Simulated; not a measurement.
# ZrMoC2: what a guessed cell relaxes into

Where does this trial cell of ZrMoC2 go when cell and atoms are let free?

Computed with an electronic-structure code (DFT PBE, scalar-relativistic, plane waves, PAW, unless a step's input says otherwise).

## (1) The starting structure

Symmetry: P6/mmm, No. 191, hexagonal system. The conventional cell has a = 4.389 Å, b = 4.389 Å, c = 4.411 Å, α = 90.00°, β = 90.00°, γ = 120.00°. Zr (site symmetry 6/mmm) is surrounded by 2 Mo at 2.21 Å and 6 C at 2.53 Å. Around Mo (site symmetry 6/mmm) lie 2 Zr at 2.21 Å. C (site symmetry -6m2) has 3 C at 2.53 Å and 3 Zr at 2.53 Å as nearest neighbours.

Coordinates:

```cif
data_structure
_symmetry_space_group_name_H-M 'P6/mmm'
_symmetry_Int_Tables_number 191
_cell_length_a 4.3891
_cell_length_b 4.3891
_cell_length_c 4.4115
_cell_angle_alpha 90.000
_cell_angle_beta 90.000
_cell_angle_gamma 120.000
_cell_volume 73.60
loop_
_atom_site_label
_atom_site_type_symbol
_atom_site_symmetry_multiplicity
_atom_site_Wyckoff_symbol
_atom_site_fract_x
_atom_site_fract_y
_atom_site_fract_z
_atom_site_occupancy
Zr1 Zr 1 a 0.00000 0.00000 0.00000 1
Mo1 Mo 1 b 0.00000 0.00000 0.50000 1
C1 C 2 c 0.33333 0.66667 0.00000 1
```

A structure generator made this guess: random cell by space group and Wyckoff sites (P6/mmm, No. 191). Lengths come from tabulated atomic sizes and are only a guess.

## (2) A first look at the guess

Input file input.yaml:

```yaml
crystal:
  lattice:
    - [4.38912462, 0.0, 0.0]
    - [-2.19456231, 3.80109342, 0.0]
    - [0.0, 0.0, 4.41149471]
  atoms:
    - { symbol: Zr, position: [0.0, 0.0, 0.0] }
    - { symbol: Mo, position: [0.0, 0.0, 0.5] }
    - { symbol: C, position: [0.33333333, 0.66666667, 0.0] }
    - { symbol: C, position: [0.66666667, 0.33333333, 0.0] }
basis:
  ecutwfc: 420
kpoints:
  mp_grid: { grid: [6, 6, 4] }
hamiltonian:
  xc: pbe
scf:
  occupations: { method: gaussian, width: 0.1 }
  lower_state_search: "off"
output:
  forces: true
  stress: true
  eigenvalues: true
```

Run with:

```sh
dft run input.yaml --threads 1 --pin off --max-ram 2560MiB --backend cpu --events-out ev --progress --plain --runs-dir out
```

The program printed, shortened:

```text
[...]
SCF converged after 8 iterations
Free energy (F): -9628.646881 eV
[...]
E sigma→0 (E₀):  -9628.636034 eV
Entropy (-TS):   -0.021694 eV (-5.424 meV/atom)
Fermi energy:    9.173537 eV
[...]
--- Forces (eV/Å), atoms counted from 1 ---
  atom   1  Zr    -0.00000000     0.00000000     0.00000000
  atom   2  Mo     0.00000000    -0.00000000     0.00000000
  atom   3  C      0.00000000     0.00000000     0.00000000
  atom   4  C      0.00000000    -0.00000000     0.00000000
[...]
--- Stress (GPa, compression-positive) ---
      -17.589437       0.000000       0.000000
        0.000000     -17.589437       0.000000
        0.000000       0.000000      37.891305
  P = ⅓ Tr σ = 0.9041 GPa (9.041 kbar)
--- Band table (eV; the first three rows and the last of 21) ---
  k-point 0: bands = ["-51.4229", "-38.7339", "-26.5768", "-25.5613", "-25.5613", "-16.7146", "-16.7146", "-16.1866", "-1.8195", "2.5940", "5.4332", "5.4332", "6.0478", "6.3267", "6.3267", "7.6007", "8.8299", "9.6585", "9.6585", "10.6917", "10.6917"]
[...]
```

Run time: 2.9 s. Hardware: 1 thread of Intel Xeon Platinum 8259CL at 2.50GHz (Skylake/Cascade Lake), shared host; peak memory 0.42 GiB.

Read-out: pressure 0.9 GPa, largest force 0.00 eV/Å, gap on this mesh none (metal). A guess like this is first relaxed loosely on the coarse mesh.

## (3) Coarse relaxation

Edit input.yaml of step 2 so:

```diff
@@ -23 +23,6 @@
   eigenvalues: true
+relax:
+  adjacent_minimum: "off"
+  f_tol: 0.04
+  max_steps: 70
+  cell: { stress_tol: 0.4 }
```

Run with:

```sh
dft run input.yaml --threads 1 --pin off --max-ram 2560MiB --backend cpu --events-out ev --progress --plain --runs-dir out
```

The program printed:

```text
Warning: RAYON_NUM_THREADS=1 ignored (pool sized by the plan → 1); use --threads N
Engine: dft, x86_64-unknown-linux-gnu
Pseudopotentials: kind: paw
Pseudopotential: Zr, paw, valence charge 12, recommended cutoff 420 eV (normal), Zr.paw
Pseudopotential: Mo, paw, valence charge 14, recommended cutoff 420 eV (normal), Mo.paw
Pseudopotential: C, paw, valence charge 4, recommended cutoff 420 eV (normal), C.paw
Functional definition: PBE
  parameter kappa = 0.804
  parameter beta = 0.06672455060314922
  exchange = pbe_x(kappa = kappa, mu = beta*pi^2/3)
  correlation = pbe_c(beta = beta)
Crystal: 4 atoms, lattice volume = 73.599 Å³
Basis set: ecut = 420 eV, 1497 PW (Γ), exchange–correlation on 60×60×60 points (8 copies of the dense FFT grid, shifted against one another)
Bands: 21, of which v1, the nominal top of the filled ones, is band 17 counted from 1 (16 counted from 0)
Symmetry: 24 space group operations
Space group: P6/mmm (ITA 191), of the structure as read, at distance tolerance 4.2e-5 Å
k-points: 21 of 144
Non-local potential: Zr, projectors of the file, l = 0: 3, l = 1: 2, l = 2: 2, l = 3: 2
Non-local potential: Mo, projectors of the file, l = 0: 3, l = 1: 2, l = 2: 2, l = 3: 1
Non-local potential: C, projectors of the file, l = 0: 2, l = 1: 2, l = 2: 1
PAW form: soft (Blöchl's): semilocal exchange-correlation on the pseudo side does not see the compensation charge
PAW one-centre angular grid: Zr, 590 points (default); XC on 64 Gauss nodes
PAW one-centre angular grid: Mo, 590 points (default); XC on 64 Gauss nodes
PAW one-centre angular grid: C, 110 points (default); XC on 64 Gauss nodes
Initial density: superposition of atomic densities (neutral atoms: chi_scale 0, normalization atom), corrected by the library's trained network
Initial wavefunctions: pseudopotential atomic-orbital guess
Functional: x = pbe(κ = 0.804, μ = 0.2195149727645171), c = pbe(β = 0.06672455060314922)
SCF iter   1: F=—  HF=-9628.778654 eV  |F-HF|=—  |Δ(HF+E_count)|=         —  Δρ=3.01e-2  dr2=1.84e0  ethr=1.77e-3  ⟨swp⟩=4.4  Hψ=1771  notcnv=0
preconditioner: auto → Kerker (q_TF=auto, 2.399 Å⁻¹)  [metal: Δε(μ)=0.008 eV  Ē_g=4.466 eV  σ=0.100 eV  W_gap=0.04  n_scr=20 (ndim 8)  ℏωp=18.4 eV  f_vac=0.000  D(μ)=5.18/eV (n_scr^D=58)]
SCF iter   2: F=—  HF=-9628.675942 eV  |F-HF|=—  |Δ(HF+E_count)|=   1.03e-1  Δρ=1.34e-2  dr2=3.82e-1  ethr=1.77e-3  ⟨swp⟩=1.0  Hψ=609  notcnv=0
SCF iter   3: F=—  HF=-9628.647223 eV  |F-HF|=—  |Δ(HF+E_count)|=   2.87e-2  Δρ=2.21e-3  dr2=6.56e-3  ethr=1.12e-3  ⟨swp⟩=1.3  Hψ=454  notcnv=0
SCF iter   4: F=—  HF=-9628.646792 eV  |F-HF|=—  |Δ(HF+E_count)|=   4.30e-4  Δρ=4.15e-4  dr2=9.71e-5  ethr=1.93e-5  ⟨swp⟩=1.8  Hψ=483  notcnv=0
SCF iter   5: F=—  HF=-9628.646880 eV  |F-HF|=—  |Δ(HF+E_count)|=   8.74e-5  Δρ=1.24e-4  dr2=1.67e-5  ethr=2.86e-7  ⟨swp⟩=2.0  Hψ=605  notcnv=0
SCF iter   6: F=—  HF=-9628.646880 eV  |F-HF|=—  |Δ(HF+E_count)|=   5.11e-7  Δρ=4.14e-5  dr2=2.30e-6  ethr=4.93e-8  ⟨swp⟩=2.0  Hψ=548  notcnv=0
SCF iter   7: F=—  HF=-9628.646881 eV  |F-HF|=—  |Δ(HF+E_count)|=   2.74e-7  Δρ=1.39e-5  dr2=2.23e-7  ethr=6.76e-9  ⟨swp⟩=2.3  Hψ=590  notcnv=0
SCF iter   8: F=-9628.646881 eV  HF=-9628.646881 eV  |F-HF|=1.30e-9  |Δ(HF+E_count)|=   6.03e-8  Δρ=3.54e-6  dr2=1.12e-8  ethr=2.94e-10  ⟨swp⟩=4.2  Hψ=1495  notcnv=0
the search or the solves at the SCF's close seem to have found levels that the self-consistency loop had missed (the run counts 2). By its estimate they hold under 1e-12 electrons; where the run keeps them, the occupations were computed again with them
SCF 1 converged in 8 iterations: F = -9628.646881 eV  dr2 = 1.12e-8
relax step   1: F+E_penalty+E_count = -9628.64688072 eV  Δ(F+E_penalty+E_count) = +0.000e0 eV  max|allowed force component| = 5.921e-16 eV/Å  Δτ_max = 0.0000 Å  P = +0.904 GPa  Ω = 73.599 Å³  (8 SCF iters, dr2 threshold 1.00e-7 eV, accepted)
Crystal: 4 atoms, lattice volume = 71.860 Å³
Basis set: ecut = 420 eV, 1389 PW (Γ), exchange–correlation on 60×60×60 points (8 copies of the dense FFT grid, shifted against one another)
Initial density: handed on by an earlier stage of this run
Initial wavefunctions: those handed on with the density
iter 1 solved again at ethr=2.85e-3 eV; its pass at ethr=3.10e-3 eV (dr2=9.69e-1 eV) is discarded
SCF iter   1: F=—  HF=-9629.854902 eV  |F-HF|=—  |Δ(HF+E_count)|=         —  Δρ=2.17e-2  dr2=9.64e-1  ethr=2.85e-3  ⟨swp⟩=1.0  Hψ=2962  notcnv=0
preconditioner: auto → Kerker (q_TF=auto, 2.408 Å⁻¹)  [metal: Δε(μ)=0.016 eV  Ē_g=4.502 eV  σ=0.100 eV  W_gap=0.09  n_scr=20 (ndim 8)  ℏωp=18.6 eV  f_vac=0.000  D(μ)=4.75/eV (n_scr^D=58)]
SCF iter   2: F=—  HF=-9629.788839 eV  |F-HF|=—  |Δ(HF+E_count)|=   6.61e-2  Δρ=9.95e-3  dr2=1.93e-1  ethr=2.83e-3  ⟨swp⟩=1.0  Hψ=442  notcnv=0
SCF iter   3: F=—  HF=-9629.768347 eV  |F-HF|=—  |Δ(HF+E_count)|=   2.05e-2  Δρ=1.98e-3  dr2=2.09e-3  ethr=5.67e-4  ⟨swp⟩=1.2  Hψ=529  notcnv=0
SCF iter   4: F=—  HF=-9629.768257 eV  |F-HF|=—  |Δ(HF+E_count)|=   8.97e-5  Δρ=3.40e-4  dr2=1.05e-4  ethr=6.14e-6  ⟨swp⟩=2.5  Hψ=813  notcnv=0
SCF iter   5: F=—  HF=-9629.768283 eV  |F-HF|=—  |Δ(HF+E_count)|=   2.55e-5  Δρ=1.29e-4  dr2=2.53e-5  ethr=3.07e-7  ⟨swp⟩=2.2  Hψ=633  notcnv=0
SCF iter   6: F=—  HF=-9629.768286 eV  |F-HF|=—  |Δ(HF+E_count)|=   2.95e-6  Δρ=5.92e-5  dr2=4.57e-6  ethr=7.43e-8  ⟨swp⟩=2.1  Hψ=577  notcnv=0
SCF iter   7: F=-9629.768286 eV  HF=-9629.768286 eV  |F-HF|=1.10e-8  |Δ(HF+E_count)|=   7.82e-8  Δρ=1.58e-5  dr2=1.75e-7  ethr=1.18e-9  ⟨swp⟩=3.1  Hψ=1679  notcnv=0
SCF 2 converged in 7 iterations: F = -9629.768286 eV  dr2 = 1.75e-7
relax step   2: F+E_penalty+E_count = -9629.76828604 eV  Δ(F+E_penalty+E_count) = -1.121e0 eV  max|allowed force component| = 7.401e-16 eV/Å  Δτ_max = 0.0000 Å  P = -2.744 GPa  Ω = 71.860 Å³  energy of the carried Pulay correction = +1.656e-3 eV  (7 SCF iters, dr2 threshold 4.00e-7 eV, accepted)
Crystal: 4 atoms, lattice volume = 66.715 Å³
Basis set: ecut = 420 eV, 1323 PW (Γ), exchange–correlation on 60×60×60 points (8 copies of the dense FFT grid, shifted against one another)
SCF iter   1: F=—  HF=-9630.564062 eV  |F-HF|=—  |Δ(HF+E_count)|=         —  Δρ=2.85e-2  dr2=1.69e0  ethr=3.10e-3  ⟨swp⟩=6.8  Hψ=2271  notcnv=0
preconditioner: auto → Kerker (q_TF=auto, 2.438 Å⁻¹)  [metal: Δε(μ)=0.065 eV  Ē_g=4.741 eV  σ=0.100 eV  W_gap=0.36  n_scr=20 (ndim 8)  ℏωp=19.3 eV  f_vac=0.000  D(μ)=5.14/eV (n_scr^D=58)]
SCF iter   2: F=—  HF=-9630.445754 eV  |F-HF|=—  |Δ(HF+E_count)|=   1.18e-1  Δρ=1.40e-2  dr2=4.24e-1  ethr=3.10e-3  ⟨swp⟩=1.0  Hψ=609  notcnv=0
SCF iter   3: F=—  HF=-9630.411988 eV  |F-HF|=—  |Δ(HF+E_count)|=   3.38e-2  Δρ=6.20e-3  dr2=6.89e-2  ethr=1.25e-3  ⟨swp⟩=1.7  Hψ=514  notcnv=0
SCF iter   4: F=—  HF=-9630.409851 eV  |F-HF|=—  |Δ(HF+E_count)|=   2.14e-3  Δρ=2.98e-3  dr2=1.90e-2  ethr=2.03e-4  ⟨swp⟩=1.1  Hψ=574  notcnv=0
SCF iter   5: F=—  HF=-9630.408975 eV  |F-HF|=—  |Δ(HF+E_count)|=   8.76e-4  Δρ=1.28e-3  dr2=3.58e-3  ethr=5.59e-5  ⟨swp⟩=1.0  Hψ=465  notcnv=0
SCF iter   6: F=—  HF=-9630.408769 eV  |F-HF|=—  |Δ(HF+E_count)|=   2.06e-4  Δρ=3.32e-4  dr2=2.36e-4  ethr=1.05e-5  ⟨swp⟩=1.0  Hψ=441  notcnv=0
SCF iter   7: F=—  HF=-9630.408672 eV  |F-HF|=—  |Δ(HF+E_count)|=   9.78e-5  Δρ=7.82e-5  dr2=1.19e-5  ethr=6.94e-7  ⟨swp⟩=1.0  Hψ=442  notcnv=0
SCF iter   8: F=—  HF=-9630.408671 eV  |F-HF|=—  |Δ(HF+E_count)|=   5.84e-7  Δρ=3.24e-5  dr2=2.38e-6  ethr=3.51e-8  ⟨swp⟩=1.5  Hψ=454  notcnv=0
SCF iter   9: F=-9630.408671 eV  HF=-9630.408671 eV  |F-HF|=8.66e-8  |Δ(HF+E_count)|=   1.30e-7  Δρ=6.26e-6  dr2=9.59e-8  ethr=1.18e-9  ⟨swp⟩=3.0  Hψ=1427  notcnv=0
SCF 3 converged in 9 iterations: F = -9630.408671 eV  dr2 = 9.59e-8
relax step   3: F+E_penalty+E_count = -9630.40867079 eV  Δ(F+E_penalty+E_count) = -6.404e-1 eV  max|allowed force component| = 3.331e-16 eV/Å  Δτ_max = 0.0000 Å  P = +2.121 GPa  Ω = 66.715 Å³  energy of the carried Pulay correction = +6.683e-3 eV  (9 SCF iters, dr2 threshold 4.00e-7 eV, accepted)
[... 13 lines left out ...]
relax step   4: F+E_penalty+E_count = -9630.58754035 eV  Δ(F+E_penalty+E_count) = -1.789e-1 eV  max|allowed force component| = 8.142e-16 eV/Å  Δτ_max = 0.0000 Å  P = -0.073 GPa  Ω = 67.701 Å³  energy of the carried Pulay correction = +5.737e-3 eV  (7 SCF iters, dr2 threshold 4.00e-7 eV, accepted)
[... 12 lines left out ...]
relax step   5: F+E_penalty+E_count = -9630.62423043 eV  Δ(F+E_penalty+E_count) = -3.669e-2 eV  max|allowed force component| = 4.996e-16 eV/Å  Δτ_max = 0.0000 Å  P = +0.350 GPa  Ω = 67.665 Å³  energy of the carried Pulay correction = +5.802e-3 eV  (7 SCF iters, dr2 threshold 4.00e-7 eV, accepted)
[... 11 lines left out ...]
relax step   6: F+E_penalty+E_count = -9630.62423911 eV  Δ(F+E_penalty+E_count) = -8.678e-6 eV  max|allowed force component| = 5.366e-16 eV/Å  Δτ_max = 0.0000 Å  P = -0.141 GPa  Ω = 67.964 Å³  energy of the carried Pulay correction = +5.506e-3 eV  (6 SCF iters, dr2 threshold 4.00e-7 eV, accepted)
[... 12 lines left out ...]
relax step   7: F+E_penalty+E_count = -9630.63754570 eV  Δ(F+E_penalty+E_count) = -1.331e-2 eV  max|allowed force component| = 5.736e-16 eV/Å  Δτ_max = 0.0000 Å  P = +0.015 GPa  Ω = 67.964 Å³  stress off target by 5.78e-1 GPa  SCF on the basis re-selected at this cell (its energy is not comparable with the rows above)  (6 SCF iters)
[... 13 lines left out ...]
relax step   8: F+E_penalty+E_count = -9630.63813053 eV  Δ(F+E_penalty+E_count) = -5.848e-4 eV  max|allowed force component| = 6.106e-16 eV/Å  Δτ_max = 0.0000 Å  P = -0.028 GPa  Ω = 68.056 Å³  energy of the carried Pulay correction = -5.453e-5 eV  (6 SCF iters, dr2 threshold 4.00e-7 eV, accepted)
iter 1 solved again at ethr=7.08e-8 eV; its pass at ethr=3.10e-3 eV (dr2=2.41e-5 eV) is discarded
SCF iter   1: F=—  HF=-9630.638259 eV  |F-HF|=—  |Δ(HF+E_count)|=         —  Δρ=2.34e-5  dr2=1.00e-7  ethr=7.08e-8  ⟨swp⟩=3.1  Hψ=2994  notcnv=0
preconditioner: auto → Kerker (q_TF=auto, 2.430 Å⁻¹)  [metal: Δε(μ)=0.035 eV  Ē_g=4.554 eV  σ=0.100 eV  W_gap=0.19  n_scr=20 (ndim 8)  ℏωp=19.1 eV  f_vac=0.000  D(μ)=7.87/eV (n_scr^D=108)]
SCF iter   2: F=—  HF=-9630.638247 eV  |F-HF|=—  |Δ(HF+E_count)|=   1.16e-5  Δρ=1.18e-5  dr2=2.38e-8  ethr=2.94e-10  ⟨swp⟩=2.0  Hψ=764  notcnv=0
iter 3 did not close the SCF: its close was put off for the readings that it lacked (scf_convergence_deferred on its scf_iter line)
SCF iter   3: F=-9630.638247 eV  HF=-9630.638247 eV  |F-HF|=5.71e-10  |Δ(HF+E_count)|=   4.68e-7  Δρ=1.11e-6  dr2=7.43e-10  ethr=6.99e-11  ⟨swp⟩=2.0  Hψ=617  notcnv=0
iter 4 did not close the SCF: its close was put off for the readings that it lacked (scf_convergence_deferred on its scf_iter line)
SCF iter   4: F=-9630.638247 eV  HF=-9630.638247 eV  |F-HF|=9.09e-12  |Δ(HF+E_count)|=  7.82e-10  Δρ=5.47e-7  dr2=2.25e-10  ethr=2.18e-12  ⟨swp⟩=2.1  Hψ=608  notcnv=0
iter 5 did not close the SCF: its close was put off for the readings that it lacked (scf_convergence_deferred on its scf_iter line)
SCF iter   5: F=-9630.638247 eV  HF=-9630.638247 eV  |F-HF|=2.91e-11  |Δ(HF+E_count)|=  6.91e-11  Δρ=1.88e-7  dr2=2.38e-11  ethr=1.00e-12  ⟨swp⟩=1.8  Hψ=493  notcnv=0
SCF iter   6: F=-9630.638247 eV  HF=-9630.638247 eV  |F-HF|=3.64e-12  |Δ(HF+E_count)|=  4.37e-11  Δρ=5.64e-8  dr2=2.37e-12  ethr=1.00e-12  ⟨swp⟩=1.0  Hψ=967  notcnv=0
SCF 9 converged in 6 iterations: F = -9630.638247 eV  dr2 = 2.37e-12
relax step   9: F+E_penalty+E_count = -9630.63824746 eV  Δ(F+E_penalty+E_count) = -1.169e-4 eV  max|allowed force component| = 7.957e-16 eV/Å  Δτ_max = 0.0000 Å  P = -0.027 GPa  Ω = 68.056 Å³  stress off target by 8.26e-2 GPa  SCF on the basis re-selected at this cell (its energy is not comparable with the rows above)  (6 SCF iters)
basis re-selected at this cell: Δ(F+E_penalty+E_count) = -1.169e-4 eV, ΔP = +0.001 GPa vs the last step (what re-selecting the basis moved, of the pressure what is left beyond the Pulay correction that the steps carried, after the strain that the cell walked since its last selection, with what the two solves' SCF thresholds leave and, on support functions, any second-order correction that the steps lacked; it is no measure of the basis error at this ecutwfc). This SCF's stress stands 8.26e-2 GPa from its target on what of the cell is left free (relax.cell.stress_tol is 4.00e-1 GPa) and its largest allowed force component is 7.96e-16 eV/Å (relax.f_tol is 4.00e-2 eV/Å): within both
SCF converged after 6 iterations
Free energy (F): -9630.638247 eV
Harris-Foulkes:  -9630.638247 eV  (|F-HF|=3.64e-12)
Internal energy: -9630.598914 eV  (E = F + TS)
E sigma→0 (E₀):  -9630.618581 eV
Entropy (-TS):   -0.039333 eV (-9.833 meV/atom)
Fermi energy:    10.423720 eV
--- Per-component energies (eV) ---
  E_band       = -292.727801
  E_kinetic    = 938.305863
  E_local      = -2278.265193  (includes V_loc(G=0)·N_el)
  E_nonlocal   = 284.510755
  E_hartree    = 764.456240
  E_xc         = -434.719407
  E_vxc        = -530.217833  (∫ρ·V_xc dr)
  E_paw        = -6352.510082  (= ΣΔE_a)
  E_vpaw       = -235.974012  (= ΣTr[D̂ρ^β])
  E_aug_tail   = 0.000093  (compensation charges beyond the density's cutoff)
  E_ewald      = -2552.377183
  E_smearing   = -0.039333  (= −TS)
  E_closure    = -0.000000  (closes the sum)
  Σ components = -9630.638247   (vs F -9630.638247, Δ=0.00e0)
--- Forces (eV/Å), atoms counted from 1 ---
  atom   1  Zr    -0.00000000    -0.00000000     0.00000000
  atom   2  Mo     0.00000000     0.00000000     0.00000000
  atom   3  C      0.00000000    -0.00000000     0.00000000
  atom   4  C      0.00000000     0.00000000     0.00000000
  max |Σ_I F_I| component: 7.40e-17 eV/Å
--- Stress (GPa, compression-positive) ---
        0.000576      -0.000000       0.000000
       -0.000000       0.000576       0.000000
        0.000000       0.000000      -0.082616
  P = ⅓ Tr σ = -0.0272 GPa (-0.272 kbar)
--- Band table (eV; the first three rows and the last of 21) ---
  k-point 0: bands = ["-50.3104", "-37.2452", "-24.4544", "-24.4544", "-24.4449", "-15.4597", "-15.3933", "-15.3933", "-1.9936", "4.6844", "5.2679", "5.2679", "7.4769", "7.5243", "8.7056", "9.3892", "9.3892", "10.4140", "10.4140", "12.3617", "13.2408"]
  k-point 1: bands = ["-50.3101", "-37.2505", "-24.4540", "-24.4540", "-24.3939", "-15.5747", "-15.3961", "-15.3961", "-1.9686", "4.6909", "5.2889", "5.2889", "6.4823", "8.8300", "9.7289", "9.8035", "9.8035", "10.3294", "10.3294", "12.2974", "13.1487"]
  k-point 2: bands = ["-50.3098", "-37.2559", "-24.4536", "-24.4536", "-24.3421", "-15.6895", "-15.3988", "-15.3988", "-1.9435", "4.6972", "5.3101", "5.3101", "6.0526", "10.0393", "10.2462", "10.2462", "10.4532", "10.4532", "11.5433", "12.2343", "12.5801"]
  k-point 20: bands = ["-50.3081", "-37.2423", "-24.4734", "-24.4734", "-24.3385", "-15.6645", "-15.5875", "-15.5875", "0.9430", "0.9430", "5.5659", "7.5958", "7.5958", "9.7825", "9.7825", "10.7194", "10.7194", "10.8199", "10.8873", "10.8873", "12.4381"]
--- Relaxed structure (7 steps of the walk, 7 accepted, 2 SCFs on fresh bases) ---
  F+E_penalty+E_count = -9630.63824746 eV   max|allowed force component| = 7.957e-16 eV/Å   (the final SCF, on the basis selected at the relaxed cell)
  cell:  # Å, volume = 68.0560 Å³
    - [3.913952722537028, -1.1094055842146396e-33, 0.0]
    - [-1.956976361268514, 3.3895824869283326, 0.0]
    - [0.0, 0.0, 5.1298502332901075]
  atoms:
    - { symbol: Zr, position: [2.5791611748689957e-34, 2.1507420296776997e-34, 0.0] }
    - { symbol: Mo, position: [1.1531959097359134e-34, -3.720915658706215e-35, 0.49999999999999994] }
    - { symbol: C, position: [0.33333333333333326, 0.6666666666666665, 0.0] }
    - { symbol: C, position: [0.6666666666666665, 0.33333333333333326, 0.0] }
```

Run time: 21 s. Hardware: 1 thread of Intel Xeon Platinum 8259CL at 2.50GHz (Skylake/Cascade Lake), shared host; peak memory 0.43 GiB.

The steps of the relaxation:

```csv
step,E - E(step 1) (eV/cell),largest force component (eV/Å),pressure (GPa),volume (Å³)
1,0.0000,0.0000,0.90,73.60
2,-1.1214,0.0000,-2.74,71.86
3,-1.7618,0.0000,2.12,66.71
4,-1.9407,0.0000,-0.07,67.70
5,-1.9773,0.0000,0.35,67.67
6,-1.9774,0.0000,-0.14,67.96
7,-1.9907,0.0000,0.02,67.96
8,-1.9912,0.0000,-0.03,68.06
9,-1.9914,0.0000,-0.03,68.06
```

Step 1 is the start. Steps 7, 9 each repeat the geometry before them on a plane-wave basis chosen anew, so the energy can jump there without any move.

|  | before | after | change |
| --- | --- | --- | --- |
| a (Å) | 4.389 | 3.914 | -10.8 % |
| b (Å) | 4.389 | 3.914 | -10.8 % |
| c (Å) | 4.411 | 5.130 | +16.3 % |
| volume (Å³/atom) | 18.40 | 17.01 | -7.5 % |
| shortest distance (Å) | 2.206 | 2.260 | +2.4 % |
| space group (0.01 Å) | P6/mmm | P6/mmm | same |

Forces and stress were held to the start's 24 operations: a distortion of lower symmetry was not tested.

## (4) Spin check on a coarse mesh

Input file input.yaml:

```yaml
crystal:
  lattice:
    - [3.9139527225, 0.0, 0.0]
    - [-1.9569763613, 3.3895824869, 0.0]
    - [0.0, 0.0, 5.1298502333]
  atoms:
    - { symbol: Zr, position: [0.0, 0.0, 0.0], spin: 1.0 }
    - { symbol: Mo, position: [0.0, 0.0, 0.5], spin: 1.0 }
    - { symbol: C, position: [0.3333333333, 0.6666666667, 0.0] }
    - { symbol: C, position: [0.6666666667, 0.3333333333, 0.0] }
basis:
  ecutwfc: 420
kpoints:
  mp_grid: { grid: [6, 6, 4] }
hamiltonian:
  xc: pbe
scf:
  occupations: { method: gaussian, width: 0.1 }
  lower_state_search: "off"
output:
  forces: true
  stress: true
  eigenvalues: true
  populations: true
magnetization:
  spin_polarized: true
```

Run with:

```sh
dft run input.yaml --threads 1 --pin off --max-ram 2560MiB --backend cpu --events-out ev --progress --plain --runs-dir out
```

The program printed, shortened:

```text
[...]
SCF converged after 26 iterations
Magnetization: 2.4462 μB (18.2231 up, 15.7769 down)
Absolute magnetization: 3.5745 μB (∫|ρ↑−ρ↓|, with the PAW one-centre terms)
Spin contamination: 0.4283 ħ² per cell (⟨S²⟩ above its minimum at these occupations)
[...]
        0.000000       4.371386       0.000000
        0.000000       0.000000       6.204162
  P = ⅓ Tr σ = 4.9823 GPa (49.823 kbar)
--- Band table (eV; the first three rows and the last of 42) ---
[... band rows left out ...]
[...]
--- Löwdin populations: 4 sites ---
  site symbol       q [e]    m [muB]
     0     Zr     11.5458    -0.2323
     1     Mo     13.6864     3.0328
     2      C      4.3344    -0.1895
     3      C      4.3344    -0.1895
  spilling = 0.002914 (of n_electrons = 34.000000)
```

Wall time 9.2 s (1 thread of Intel Xeon Platinum 8259CL at 2.50GHz (Skylake/Cascade Lake), shared host); peak memory 0.43 GiB.

By site:

```
atom  moment in the atom's sphere (μB)  Löwdin electrons
 Zr1                             -0.11             11.55
 Mo2                              2.06             13.69
  C3                             -0.15              4.33
  C4                             -0.15              4.33
```

The same cell is solved with trial moments on Mo and Zr. The largest site moment that stays is 2.06 μB and the cell's total 2.45 μB. The workflow keeps spin only above 0.25 μB on a site, so spin is kept from here on.

(Continued in part 2 of 4.)
